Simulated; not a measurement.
**C2H3F (SMILES C=CF): SVWN5/def2-TZVP**

Aim: the electronic atomisation energy of C2H3F at SVWN5/def2-TZVP, from 4 runs. 

The results are computed with an electronic-structure code.

## Step 1: Starting point

The species is C2H3F (6 atoms), meant as a singlet with charge 0. SMILES: `C=CF`. The shape is that of a PBE0-D4/def2-TZVP optimisation.

Bond lengths: C1–C2 1.316 Å, C2–F3 1.336 Å, C1–H4 1.082 Å, C1–H5 1.081 Å, C2–H6 1.084 Å. Angles: C1–C2–F3 122.3°, C1–C2–H6 125.7°, F3–C2–H6 112.0°, C2–C1–H4 121.6°, C2–C1–H5 119.2°, H4–C1–H5 119.2°.

## Step 2: A single-point energy at SVWN5/def2-TZVP

run.yaml

```yaml
crystal:
  periodic: [false, false, false]
  atoms:
    - symbol: C
      position_ang: [-0.536200, 0.076400, -0.442800]
    - symbol: C
      position_ang: [0.490000, -0.016300, 0.376600]
    - symbol: F
      position_ang: [0.966200, -1.192400, 0.795500]
    - symbol: H
      position_ang: [-1.043900, -0.803300, -0.816600]
    - symbol: H
      position_ang: [-0.880200, 1.054100, -0.749700]
    - symbol: H
      position_ang: [1.046100, 0.817400, 0.790700]
basis:
  gaussian: {orbitals: def2-TZVP}
hamiltonian: {xc: {name: SVWN5}}
accuracy: high
output: {orbitals: {seedname: orbitals}}
```

Started as:

```sh
$ dft run run.yaml --threads 1 --pin off --max-ram 3480MiB --events-out events.jsonl --progress --plain --runs-dir runs
```

What it wrote:

```text
Warning: RAYON_NUM_THREADS=1 ignored (pool sized by the plan → 1); use --threads N
Functional definition: SVWN5
  name "SVWN5"
  exchange = slater_x
  correlation = vwn5_c
1965 factors; integrals over basis functions are off by at most 4.0e-9 eV
mean field evaluation 1: about -4795.7917 eV, gradient 5.9e1 eV
mean field evaluation 2: about -4785.5747 eV, gradient 8.0e1 eV
mean field evaluation 4: about -4803.5738 eV, gradient 8.9e0 eV
mean field evaluation 8: about -4803.7271 eV, gradient 1.9e-1 eV
mean field evaluation 16: about -4803.7272 eV, gradient 1.0e-6 eV
mean field -4803.72715546 eV, -176.5337168800 hartree, gradient 4.4e-8 eV, S^2 0.000000; 0 other end points of the search recorded, 0 dependent functions left out
reference -4803.72715812 eV, -176.5337169775 hartree; 12, 12 occupied and 99, 99 virtual orbitals, 1965 factors
Total energy: -4803.72715812 eV, -176.5337169775 hartree
```

It took 5.1 s on 1 thread of Intel Xeon Platinum 8259CL at 2.50GHz (Skylake/Cascade Lake), shared host; peak memory 0.27 GiB.

## Step 3: The C atom at the same level

in.yaml

```yaml
crystal:
  periodic: [false, false, false]
  atoms:
    - {symbol: C, position_ang: [0.000000, 0.000000, 0.000000]}
basis:
  gaussian:
    orbitals: def2-TZVP
magnetization:
  spin_polarized: true
  initial_magnetization: 2
hamiltonian:
  xc: {name: SVWN5}
accuracy: high
```

Run the same way, it converges to -37.46739 Eh (log not shown).

## Step 4: The F atom at the same level

job.yaml

```yaml
crystal:
  periodic: [false, false, false]
  atoms:
    - symbol: F
      position_ang: [0.000000, 0.000000, 0.000000]
basis:
  gaussian:
    orbitals: def2-TZVP
magnetization:
  spin_polarized: true
  initial_magnetization: 1
hamiltonian:
  xc: {name: SVWN5}
accuracy: high
```

Run the same way, it converges to -99.10740 Eh (log not shown).

## Step 5: The H atom at the same level

input.yaml

```yaml
crystal:
  periodic: [false, false, false]
  atoms:
    - {symbol: H, position_ang: [0.000000, 0.000000, 0.000000]}
basis:
  gaussian:
    orbitals: def2-TZVP
magnetization:
  spin_polarized: true
  initial_magnetization: 1
hamiltonian:
  xc: {name: SVWN5}
accuracy: high
```

Run the same way, it converges to -0.47834 Eh (log not shown).

## Step 6: Outcome

At SVWN5/def2-TZVP:

```
                     quantity          value
       molecule: total energy  -176.53372 Eh
        molecule: HOMO energy       -6.68 eV
        molecule: LUMO energy       -1.03 eV
      molecule: HOMO–LUMO gap        5.66 eV
         C atom: total energy   -37.46739 Eh
                 C atom: ⟨S²⟩          2.003
         F atom: total energy   -99.10740 Eh
                 F atom: ⟨S²⟩          0.751
         H atom: total energy    -0.47834 Eh
                 H atom: ⟨S²⟩          0.750
electronic atomisation energy      28.749 eV
```

Taking the molecule apart into free atoms costs 28.75 eV (2774 kJ/mol), before zero-point energy and without spin-orbit coupling.
